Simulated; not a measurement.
# GdB2Ru3 (element-swapped structure): how the settings move a single-point run, part 2 of 3

Question: which choices in the input matter for GdB2Ru3 (element-swapped structure)?

Reference level DFT r2SCAN+U, plane waves, PAW, scalar-relativistic, collinear spin. Earlier steps stand in the parts before.

### Step 4. Variant: preconditioner local_kerker, chi_scale 0.0, ecutwfc 350 eV

Input file input.yaml:

```yaml
crystal:
  lattice:
    - [5.56865181, 0.0, 0.0]
    - [-2.78432541, 4.82259894, 0.0]
    - [0.0, 0.0, 3.01008236]
  atoms:
    - { symbol: Gd, position: [0.0, 0.0, 0.0], spin: 7.2 }
    - { symbol: Ru, position: [0.5, 0.0, 0.5], spin: -0.5 }
    - { symbol: Ru, position: [0.5, 0.5, 0.5], spin: -0.5 }
    - { symbol: Ru, position: [0.0, 0.5, 0.5], spin: -0.5 }
    - { symbol: B, position: [0.3333, 0.6667, 0.0] }
    - { symbol: B, position: [0.6666, 0.3333, 0.0] }
kpoints:
  mp_grid: { grid: [4, 4, 6], shift: [0, 0, 0] }
magnetization:
  spin_polarized: true
scf:
  occupations: { method: fermi_dirac }
  mixing: { preconditioner: local_kerker }
  initial_density: { chi_scale: 0.0 }
hamiltonian:
  pseudopotentials: { kind: paw }
  xc: r2scan
  hubbard:
    projectors: all-electron-ortho-atomic
    sites:
      - { species: Gd, l: f, u_eff: 4.1 }
      - { species: Ru, l: d, u_eff: 1.06 }
basis:
  ecutwfc: "350 eV"
output:
  forces: true
  stress: true
  eigenvalues: true
```

Command:

```bash
$ dft run input.yaml --threads 1 --pin off --max-ram 2560MiB --backend cpu --events-out ev --progress --plain --runs-dir out
```

What it wrote:

```text
Warning: crystal.lattice misses the space group found at crystal.symmetry.tolerance 1.0e-5 in a digit that the deck types, which is why this is a warning: making the lattice exact moves one of its numbers by a whole unit of that number's last typed decimal, or more. The operation that it misses by the most changes a squared length by the fraction 2.05e-7. The run uses the lattice that is a stretch of the typed one, with no rotation, onto the one that keeps every operation to a double's rounding (on a very oblique basis the stretch itself rounds by more); the deck's lattice vector that moved farthest moved by 2.86e-7 Å. To run the lattice as typed, set crystal.symmetry.tolerance under 2.05e-7, the least fraction by which an operation that the lattice misses changes a squared length (the same key also sets how far an atom may lie from its image, so lowering it can lose operations that the atoms keep only within it), or set crystal.symmetry.detect: false (a key that needs symmetry detection or time reversal refuses this as the deck is read). crystal.lattice made exact, in Å and degrees: [[5.568651809999993, -2.85788086464207e-7, 0.0], [-2.7843256574999966, 4.822599082894062, 0.0], [0.0, 0.0, 3.01008236]]. Pasted over the deck's crystal.lattice, beside positions in fractional coordinates, it runs the same cell (given as lengths and angles, that cell in the form's own orientation, a rigid turn of the misfit's size from the one run here, for which a checkpoint.post_process_only pass over this run's state can be refused: where this run relaxes nothing, give such a pass this deck's own crystal.lattice, as typed; behind a relaxation, as crystal.lattice, the state's own cell, identity.cell in its checkpoint.json), and a matrix so pasted ends this notice, except on a very skew basis of the lattice, where the rounding of the pasted numbers themselves can read as a misfit: the cell is then moved again, and that move is told again. The lattice as run is in this notice's lattice.as_run_ang field (Run.prep()["deck_notices"] in Python, the deck_notice line of an events file, deck_notices of dft run --dry-run=json, or deck_notices in record.json in the deck's checkpoint.write directory).
Warning: basis.ecutwfc = 350 eV is below the records' recommended 500 eV, and the density's cutoff is lower with it unless basis.ecutrho_ratio is high enough to keep the records' density cutoff: compare with a run at a higher cutoff
Warning: RAYON_NUM_THREADS=1 ignored (pool sized by the plan → 1); use --threads N
Gd: projections on atomic orbitals take those of the free atom [Kr 4d10] 4f7 5s2 5p6 5d1 6s2, of charge +0.00 (hamiltonian.pseudopotentials.projection_atoms); the dataset's partial waves leave at most 2.5e-4 of an orbital's norm unspanned inside its sphere
Ru: projections on atomic orbitals take those of the free atom [Ar 3d10] 4s2 4p6 4d7 5s1, of charge +0.00 (hamiltonian.pseudopotentials.projection_atoms); the dataset's partial waves leave at most 8.1e-6 of an orbital's norm unspanned inside its sphere
B: projections on atomic orbitals take those of the free atom [He] 2s2 2p1, of charge +0.00 (hamiltonian.pseudopotentials.projection_atoms); the dataset's partial waves leave at most 3.0e-9 of an orbital's norm unspanned inside its sphere
Engine: dft, x86_64-unknown-linux-gnu
Pseudopotentials: kind: paw
Pseudopotential: Gd, paw, valence charge 18, recommended cutoff 500 eV (meta_gga), Gd.paw
Pseudopotential: Ru, paw, valence charge 16, recommended cutoff 500 eV (meta_gga), Ru.paw
Pseudopotential: B, paw, valence charge 3, recommended cutoff 500 eV (meta_gga), B.paw
Functional definition: r2SCAN
  parameter k0 = 0.174
  parameter k1 = 0.065
  parameter a1 = 4.9479
  exchange = r2scan_x(k0 = k0, k1 = k1, a1 = a1)
  correlation = r2scan_c
Crystal: 6 atoms, lattice volume = 80.837 Å³
Basis set: ecut = 350 eV, 1251 PW (Γ), exchange–correlation on 144×144×80 points (64 copies of the dense FFT grid, shifted against one another)
Bands: 49, of which v1, the nominal top of the filled ones, is band 36 counted from 1 (35 counted from 0)
Symmetry: 4 space group operations
Space group: Amm2 (ITA 38), of the structure as read, at distance tolerance 4.3e-5 Å
Magnetic group: BNS 38.187 (UNI 285), of the structure as read, at distance tolerance 4.3e-5 Å
k-points: 28 of 96 (time reversal used)
Non-local potential: Gd, projectors of the file, l = 0: 3, l = 1: 2, l = 2: 2, l = 3: 3
Non-local potential: Ru, projectors of the file, l = 0: 3, l = 1: 2, l = 2: 2, l = 3: 1
Non-local potential: B, projectors of the file, l = 0: 2, l = 1: 2, l = 2: 1
PAW form: soft (Blöchl's): semilocal exchange-correlation on the pseudo side does not see the compensation charge
PAW frozen core: Gd, regenerated for the run's functional (the file was generated under x = pbe(κ = 0.804, μ = 0.2195149727645171), c = pbe(β = 0.06672455060314922))
PAW frozen core: Ru, regenerated for the run's functional (the file was generated under x = pbe(κ = 0.804, μ = 0.2195149727645171), c = pbe(β = 0.06672455060314922))
PAW frozen core: B, regenerated for the run's functional (the file was generated under x = pbe(κ = 0.804, μ = 0.2195149727645171), c = pbe(β = 0.06672455060314922))
PAW one-centre angular grid: Gd, 2702 points (default); XC on 224 Gauss nodes
PAW one-centre angular grid: Ru, 590 points (default); XC on 160 Gauss nodes
PAW one-centre angular grid: B, 302 points (default); XC on 160 Gauss nodes
Initial density: superposition of atomic densities (chi_scale 0, normalization cell)
Starting moments: Σ|m| = 8.7 μB on 4 of 6 sites
Initial wavefunctions: pseudopotential atomic-orbital guess
Functional: x = r2scan, c = r2scan; τ floored in thin density (d = 2e-4 eV/Å³)
spin=Collinear: local-Kerker preconditioning applied to the charge; magnetization (m = ρ↑ − ρ↓) channel mixes plain (no charge-response kernel on spin).
SCF iter   1: F=—  HF=-27333.143687 eV  |F-HF|=—  |Δ(HF+E_count)|=         —  Δρ=7.43e-2 (↑6.15e-2 ↓7.43e-2)  dr2=1.64e1  dr2_τ=2.52e-1  dr2_m=3.86e-1  M=6.191 μB ∫|m|=8.487 μB  β_m=1.00  ethr=3.10e-3  ⟨swp⟩=5.8  Hψ=9283  notcnv=0  defer=13
Mixer restart at iter 1: flushing history
SCF iter   2: F=—  HF=-27331.091489 eV  |F-HF|=—  |Δ(HF+E_count)|=    2.05e0  Δρ=3.34e-2 (↑3.06e-2 ↓3.34e-2)  dr2=3.89e0  dr2_τ=4.89e-2  dr2_m=1.87e-2  M=6.226 μB ∫|m|=8.472 μB  β_m=1.00  ethr=3.10e-3  ⟨swp⟩=2.6  Hψ=5529  notcnv=0  defer=56  κ⁻¹=1.0e0(r=1)
SCF iter   3: F=—  HF=-27330.935101 eV  |F-HF|=—  |Δ(HF+E_count)|=   1.56e-1  Δρ=1.47e-2 (↑1.45e-2 ↓1.47e-2)  dr2=9.07e-1  dr2_τ=3.80e-3  dr2_m=3.11e-4  M=6.301 μB ∫|m|=8.462 μB  β_m=1.00  ethr=3.10e-3  ⟨swp⟩=2.5  Hψ=4605  notcnv=0  defer=61  κ⁻¹=5.7e-2(r=2)
SCF iter   4: F=—  HF=-27331.077359 eV  |F-HF|=—  |Δ(HF+E_count)|=   1.42e-1  Δρ=7.56e-3 (↑7.56e-3 ↓7.55e-3)  dr2=2.36e-1  dr2_τ=9.47e-4  dr2_m=2.00e-4  M=6.389 μB ∫|m|=8.468 μB  β_m=1.00  ethr=1.26e-3  ⟨swp⟩=2.5  Hψ=4090  notcnv=0  defer=203  κ⁻¹=8.1e-3(r=3)
SCF iter   5: F=—  HF=-27331.095062 eV  |F-HF|=—  |Δ(HF+E_count)|=   1.77e-2  Δρ=3.55e-3 (↑3.55e-3 ↓3.04e-3)  dr2=2.69e-2  dr2_τ=2.97e-4  dr2_m=5.61e-4  M=6.460 μB ∫|m|=8.539 μB  β_m=1.00  ethr=3.27e-4  ⟨swp⟩=2.6  Hψ=4946  notcnv=0  defer=207  κ⁻¹=5.8e-4(r=4)
SCF iter   6: F=—  HF=-27331.094064 eV  |F-HF|=—  |Δ(HF+E_count)|=   9.98e-4  Δρ=2.17e-3 (↑2.17e-3 ↓1.86e-3)  dr2=9.00e-3  dr2_τ=1.10e-4  dr2_m=8.36e-5  M=6.442 μB ∫|m|=8.579 μB  β_m=1.00  ethr=3.74e-5  ⟨swp⟩=2.5  Hψ=4448  notcnv=0  defer=206  κ⁻¹=4.2e-4(r=5)
SCF iter   7: F=—  HF=-27331.094414 eV  |F-HF|=—  |Δ(HF+E_count)|=   3.50e-4  Δρ=6.21e-4 (↑6.21e-4 ↓5.85e-4)  dr2=4.28e-4  dr2_τ=1.03e-5  dr2_m=6.27e-5  M=6.420 μB ∫|m|=8.631 μB  β_m=1.00  ethr=1.25e-5  ⟨swp⟩=2.0  Hψ=4610  notcnv=0  defer=206  κ⁻¹=4.0e-5(r=6)
SCF iter   8: F=—  HF=-27331.095381 eV  |F-HF|=—  |Δ(HF+E_count)|=   9.67e-4  Δρ=4.90e-4 (↑4.90e-4 ↓4.33e-4)  dr2=2.75e-4  dr2_τ=5.11e-6  dr2_m=1.33e-5  M=6.410 μB ∫|m|=8.633 μB  β_m=1.00  ethr=5.94e-7  ⟨swp⟩=2.0  Hψ=4355  notcnv=0  defer=206  κ⁻¹=6.6e-6(r=7)
SCF iter   9: F=—  HF=-27331.095972 eV  |F-HF|=—  |Δ(HF+E_count)|=   5.91e-4  Δρ=3.32e-4 (↑3.32e-4 ↓2.97e-4)  dr2=1.23e-4  dr2_τ=3.27e-6  dr2_m=1.40e-5  M=6.396 μB ∫|m|=8.641 μB  β_m=1.00  ethr=3.81e-7  ⟨swp⟩=2.0  Hψ=4332  notcnv=0  defer=206  κ⁻¹=1.5e-6(r=8)
SCF iter  10: F=—  HF=-27331.096168 eV  |F-HF|=—  |Δ(HF+E_count)|=   1.95e-4  Δρ=1.49e-4 (↑1.49e-4 ↓1.10e-4)  dr2=9.69e-6  dr2_τ=7.32e-7  dr2_m=6.39e-6  M=6.378 μB ∫|m|=8.668 μB  β_m=1.00  ethr=1.71e-7  ⟨swp⟩=2.4  Hψ=4860  notcnv=0  defer=206  κ⁻¹=1.0e-6(r=8)
SCF iter  11: F=—  HF=-27331.096213 eV  |F-HF|=—  |Δ(HF+E_count)|=   4.50e-5  Δρ=1.05e-4 (↑1.05e-4 ↓8.45e-5)  dr2=4.32e-6  dr2_τ=3.96e-7  dr2_m=3.27e-6  M=6.371 μB ∫|m|=8.680 μB  β_m=1.00  ethr=1.35e-8  ⟨swp⟩=2.0  Hψ=4785  notcnv=0  defer=206  κ⁻¹=1.7e-6(r=8)
SCF iter  12: F=—  HF=-27331.096288 eV  |F-HF|=—  |Δ(HF+E_count)|=   7.55e-5  Δρ=7.01e-5 (↑7.01e-5 ↓4.84e-5)  dr2=2.29e-6  dr2_τ=1.44e-7  dr2_m=1.24e-6  M=6.359 μB ∫|m|=8.699 μB  β_m=1.00  ethr=6.00e-9  ⟨swp⟩=3.0  Hψ=5218  notcnv=0  defer=206  κ⁻¹=6.3e-7(r=8)
SCF iter  13: F=—  HF=-27331.096310 eV  |F-HF|=—  |Δ(HF+E_count)|=   2.17e-5  Δρ=5.88e-5 (↑5.88e-5 ↓3.32e-5)  dr2=1.61e-6  dr2_τ=9.60e-8  dr2_m=8.57e-7  M=6.352 μB ∫|m|=8.709 μB  β_m=1.00  ethr=3.18e-9  ⟨swp⟩=2.2  Hψ=4830  notcnv=0  defer=206  κ⁻¹=7.3e-6(r=8)
SCF iter  14: F=—  HF=-27331.096322 eV  |F-HF|=—  |Δ(HF+E_count)|=   1.21e-5  Δρ=2.75e-5 (↑2.75e-5 ↓2.22e-5)  dr2=4.27e-7  dr2_τ=3.06e-8  dr2_m=2.42e-7  M=6.344 μB ∫|m|=8.722 μB  β_m=1.00  ethr=2.24e-9  ⟨swp⟩=2.9  Hψ=5086  notcnv=0  defer=206  κ⁻¹=3.8e-6(r=8)
SCF iter  15: F=—  HF=-27331.096325 eV  |F-HF|=—  |Δ(HF+E_count)|=   3.50e-6  Δρ=1.09e-5 (↑1.09e-5 ↓7.94e-6)  dr2=1.07e-7  dr2_τ=3.16e-9  dr2_m=1.95e-8  M=6.340 μB ∫|m|=8.729 μB  β_m=1.00  ethr=5.94e-10  ⟨swp⟩=2.9  Hψ=5290  notcnv=0  defer=206  κ⁻¹=7.7e-5(r=8)
SCF iter  16: F=-27331.096326 eV  HF=-27331.096326 eV  |F-HF|=5.76e-8  |Δ(HF+E_count)|=   5.35e-7  Δρ=5.37e-6 (↑5.37e-6 ↓3.22e-6)  dr2=2.05e-8  dr2_τ=6.61e-10  dr2_m=3.88e-9  M=6.338 μB ∫|m|=8.731 μB  ethr=1.39e-10  ⟨swp⟩=9.4  Hψ=13040  notcnv=0
SCF 1 converged in 16 iterations: F = -27331.096326 eV  dr2 = 2.05e-8
this state was not tested for a lower state beside it, because the mixer in use, unlike msr1, does not test its closes by its own steps (another_mixer; see scf.mixing.algorithm and scf.lower_state_search)
SCF converged after 16 iterations
Magnetization: 6.3381 μB (39.1691 up, 32.8309 down)
Absolute magnetization: 8.7311 μB (∫|ρ↑−ρ↓|, with the PAW one-centre terms)
Spin contamination: 0.9099 ħ² per cell (⟨S²⟩ above its minimum at these occupations)
Per-site moments (μB) at R_I (Å): [(7.2124278858431, 1.2416589735), (-0.3363275602299652, 0.9083241107635992), (-0.3366778390478362, 0.9083237339103782), (-0.3366778390478361, 0.9083237339103782), (0.021065035829871993, 0.9083237339103782), (0.021065035829872385, 0.9083237339103782)]
Free energy (F): -27331.096326 eV
Harris-Foulkes:  -27331.096326 eV  (|F-HF|=5.76e-8)
Internal energy: -27330.967478 eV  (E = F + TS)
E sigma→0 (E₀):  -27331.031902 eV
Entropy (-TS):   -0.128848 eV (-21.475 meV/atom)
Fermi energy:    18.134666 eV
--- Per-component energies (eV) ---
  E_band       = -302.880176
  E_kinetic    = 2045.156673
  E_local      = -6255.477635  (includes V_loc(G=0)·N_el)
  E_nonlocal   = 1337.424872
  E_hartree    = 2235.680654
  E_xc         = -842.909763
  E_vxc        = -1169.273501  (∫ρ·V_xc dr)
  E_hubbard    = 3.119120  (on-site DFT+U / exact-exchange correction)
  E_vhub       = -19.713096  (the Hubbard potential's part of the band-sum identity)
  E_paw        = -17065.976134  (= ΣΔE_a)
  E_vpaw       = -788.406491  (= ΣTr[D̂ρ^β])
  E_aug_tail   = -0.000457  (compensation charges beyond the density's cutoff)
  E_vtau       = 76.049354  (kinetic-family band-sum trace: ∫τ·v_τ [+ j·A + Jᵃ·Aᵃ] dr)
  E_ewald      = -8787.354383
  E_core_change = -0.630426  (= ΣΔE_core)
  E_smearing   = -0.128848  (= −TS)
  E_closure    = 0.000000  (closes the sum)
  Σ components = -27331.096326   (vs F -27331.096326, Δ=0.00e0)
--- Forces (eV/Å), atoms counted from 1 ---
  atom   1  Gd     0.00010391    -0.00000000    -0.00000000
  atom   2  Ru     0.00039832    -0.00000000    -0.00000000
  atom   3  Ru    -0.00129378     0.00097674     0.00000000
  atom   4  Ru    -0.00129378    -0.00097674    -0.00000000
  atom   5  B      0.00104250    -0.00152128     0.00000000
  atom   6  B      0.00104250     0.00152128    -0.00000000
  max |Σ_I F_I| component: 3.29e-7 eV/Å
--- Stress (GPa, compression-positive) ---
       -5.550004       0.000000       0.000000
        0.000000      -5.537817      -0.000000
        0.000000      -0.000000      -1.762773
  P = ⅓ Tr σ = -4.2835 GPa (-42.835 kbar)
--- Band table (eV; the first three rows and the last of 56) ---
  k-point 0 ↑: bands = ["-55.8908", "-55.8264", "-55.8262", "-28.4566", "-25.6640", "-25.2010", "-25.2009", "-25.1044", "-25.0297", "-25.0293", "-24.8228", "-24.8227", "-24.6775", "-5.1268", "-5.1268", "-4.5601", "7.5272", "10.9345", "10.9345", "11.0572", "11.1355", "11.1355", "11.1435", "11.1641", "12.1699", "12.2069", "12.2071", "13.3000", "13.3390", "13.9066", "14.8995", "14.9000", "16.7398", "16.7401", "17.5005", "17.5008", "17.6488", "17.6498", "18.3799", "18.3804", "18.6110", "18.7523", "20.2722", "20.6522", "21.6456", "21.6457", "24.4846", "24.4846", "24.5059"]
  k-point 1 ↑: bands = ["-55.8868", "-55.8220", "-55.8218", "-28.4130", "-25.6564", "-25.1943", "-25.1941", "-25.1607", "-25.0825", "-25.0822", "-24.8179", "-24.8179", "-24.6732", "-5.0755", "-5.0755", "-5.0254", "8.0449", "10.6505", "10.9751", "10.9751", "11.0651", "11.1031", "11.1031", "11.1620", "11.3216", "12.8079", "12.8080", "13.4337", "14.2451", "14.7029", "15.1450", "15.1454", "15.2267", "15.2273", "17.6700", "17.6703", "17.7766", "17.7769", "18.3847", "18.8248", "18.8251", "19.6750", "20.2912", "20.3422", "21.4179", "21.4179", "22.9729", "22.9731", "24.9256"]
  k-point 2 ↑: bands = ["-55.8783", "-55.8138", "-55.8135", "-28.3239", "-25.6409", "-25.2717", "-25.1871", "-25.1867", "-25.1807", "-25.1806", "-24.8077", "-24.8077", "-24.6647", "-5.8715", "-4.9710", "-4.9710", "9.4070", "9.5637", "10.9516", "11.0487", "11.0487", "11.0665", "11.0665", "11.1581", "11.2203", "12.8018", "13.7665", "13.7669", "14.1780", "14.1783", "15.1193", "16.0829", "16.0836", "16.1197", "17.0753", "17.0758", "17.7432", "17.8978", "17.8978", "18.0482", "18.0485", "19.8450", "20.3280", "20.6684", "20.6684", "22.5619", "24.1619", "24.1623", "24.8617"]
  k-point 27 ↓: bands = ["-56.2281", "-56.2067", "-56.1851", "-25.8832", "-25.7205", "-25.6104", "-25.5793", "-25.5506", "-25.5414", "-25.3598", "-25.2797", "-25.2220", "-24.4767", "-3.6416", "-2.1949", "-2.1871", "9.7028", "10.5513", "11.9692", "13.2278", "13.5797", "13.7916", "14.6647", "14.7672", "14.9837", "15.0100", "15.7681", "16.4241", "17.0123", "17.1910", "17.6594", "17.9943", "19.0505", "19.1196", "19.6499", "19.7264", "21.3041", "21.4912", "22.2054", "22.2747", "22.4095", "22.4926", "22.5006", "22.5163", "22.5880", "24.0357", "24.1773", "24.3687", "25.4579"]
Occupation matrices written to <dir>
```

Run time: 28 s. Hardware: 1 thread, shared host; peak memory 0.72 GiB.

Changing the mixing, start and cutoff moves the energy by +17.5 meV/atom. The lower cutoff gives the higher energy: the smaller basis describes the state less well. The log warns that the cutoff is under what these potentials recommend, so the shift is basis error. Cost: 16 SCF cycles against 17, 28 s against 43 s. The variant is not converged in its settings.

[end of part 2 of 3]
